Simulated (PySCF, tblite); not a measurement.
# C₆H₅ClO₃S₂: geometry, infrared bands and NMR shifts

What infrared bands and NMR shifts should C₆H₅ClO₃S₂ (`CC(=O)c1csc(S(=O)(=O)Cl)c1`) show?

The runs use tblite 0.8.0 and PySCF 2.14.0, with density-fitted response routines of our own; the level of theory stands in each step. All values are computed, except where a source is named. Atoms count from 0, in the outputs and in this text.

## 1. The molecule as given

17 atoms, charge 0, multiplicity 1; geometry from: force field or distance geometry start.

Bonds of the start (Å): C0–C1 1.50, C1–O2 1.23, C1–C3 1.47, C3–C4 1.39, C4–S5 1.70, S5–C6 1.71, C6–S7 1.78, S7–O8 1.45, S7–O9 1.44, S7–Cl10 2.04, C6–C11 1.38, C11–C3 1.43, C0–H12 1.08, C0–H13 1.09, C0–H14 1.11, C4–H15 1.08, C11–H16 1.09.

## 2. Geometry optimisation with GFN2-xTB

What the job is given:

```
{"job": {"kind": "relax", "xc": "GFN2-xTB", "basis": "xTB"}, "charge": 0, "multiplicity": 1}
C     -2.686300     0.971500     0.003600
C     -2.175900    -0.435400    -0.002300
O     -2.940200    -1.396100    -0.006300
C     -0.717900    -0.638800     0.020500
C     -0.152900    -1.911400     0.056000
S      1.551200    -1.879600     0.072800
C      1.587500    -0.169700     0.051900
S      3.195400     0.594400     0.075400
O      3.842200     0.161700     1.294200
O      2.942300     1.980800    -0.242700
Cl     4.288600    -0.157800    -1.478900
C      0.305600     0.354100     0.035800
H     -2.353700     1.501100    -0.879400
H     -2.360000     1.497200     0.902700
H     -3.792100     0.967400    -0.002700
H     -0.676400    -2.858400     0.063700
H      0.135700     1.431200     0.025700
```

Command:

```
> OMP_NUM_THREADS=1 python probes_run.py task.json out
```

The driver reads the jobs from task.json and runs them one after another.

**Question.** This job is followed by: GFN2-xTB harmonic vibrations, gas phase; GIAO PBE0/pcSseg-1 NMR shielding, non-relativistic, gas phase. What will the session give for the following? strongest single infrared mode (GFN2-xTB); zero-point energy (GFN2-xTB); 13C shifts against TMS (PBE0/pcSseg-1); 1H shifts against TMS (PBE0/pcSseg-1, means over atoms taken as alike); 17O shifts against H2O (PBE0/pcSseg-1, means over atoms taken as alike); 33S shifts against CS2 (PBE0/pcSseg-1); 35Cl shifts against HCl (PBE0/pcSseg-1); surface potential, least and greatest.

The runs gave:

| quantity | value |
| --- | --- |
| strongest single infrared mode (GFN2-xTB) | 1741 cm⁻¹, 347 km/mol |
| zero-point energy (GFN2-xTB) | 64.0 kcal/mol |
| 13C shifts against TMS (PBE0/pcSseg-1) | 193.5, 157.3, 150.8, 145.2, 135.5, 30.7 ppm |
| 1H shifts against TMS (PBE0/pcSseg-1, means over atoms taken as alike) | 8.58, 7.95, 2.64 ppm |
| 17O shifts against H2O (PBE0/pcSseg-1, means over atoms taken as alike) | 643.5, 301.4 ppm |
| 33S shifts against CS2 (PBE0/pcSseg-1) | 307, 245 ppm |
| 35Cl shifts against HCl (PBE0/pcSseg-1) | 671 ppm |
| surface potential, least and greatest | -1.29 V and 1.67 V |

The optimisation took 116 steps and gained 0.242 eV; among the close pairs (by a distance rule), C6–S7 changed most, from 1.780 to 1.752 Å. All 45 modes are real, so the xTB geometry is a minimum. The strongest single mode, at 1741 cm⁻¹, moves mainly C1 and O2. Unscaled tight-binding wavenumbers are off by several per cent, some by more. Its intensities can rank the bands wrongly. C1 (ketone carbonyl carbon) lies farthest downfield among carbon, at 193.5 ppm; the double bond to the heteroatom, with no lone-pair donor beside it, deshields it most. At PBE0/pcSseg-1: Shielding is most anisotropic at O2 (span 1224 ppm, paramagnetic term -705 ppm). NICS(1)zz of -24 ppm above the planar ring from C3 marks a diatropic (aromatic) ring current. By nearest atom (PBE0/pcSseg-1), the HOMO sits on O2 67 %; C0, C3 about 9 % each and the LUMO on C4 22 %; S5 18 %.

Time and hardware: one of the runs behind this, the PBE0/pcSseg-1 NMR shielding run (17 atoms in its input), took 3.7 min (wall time) on one thread (processor not recorded).
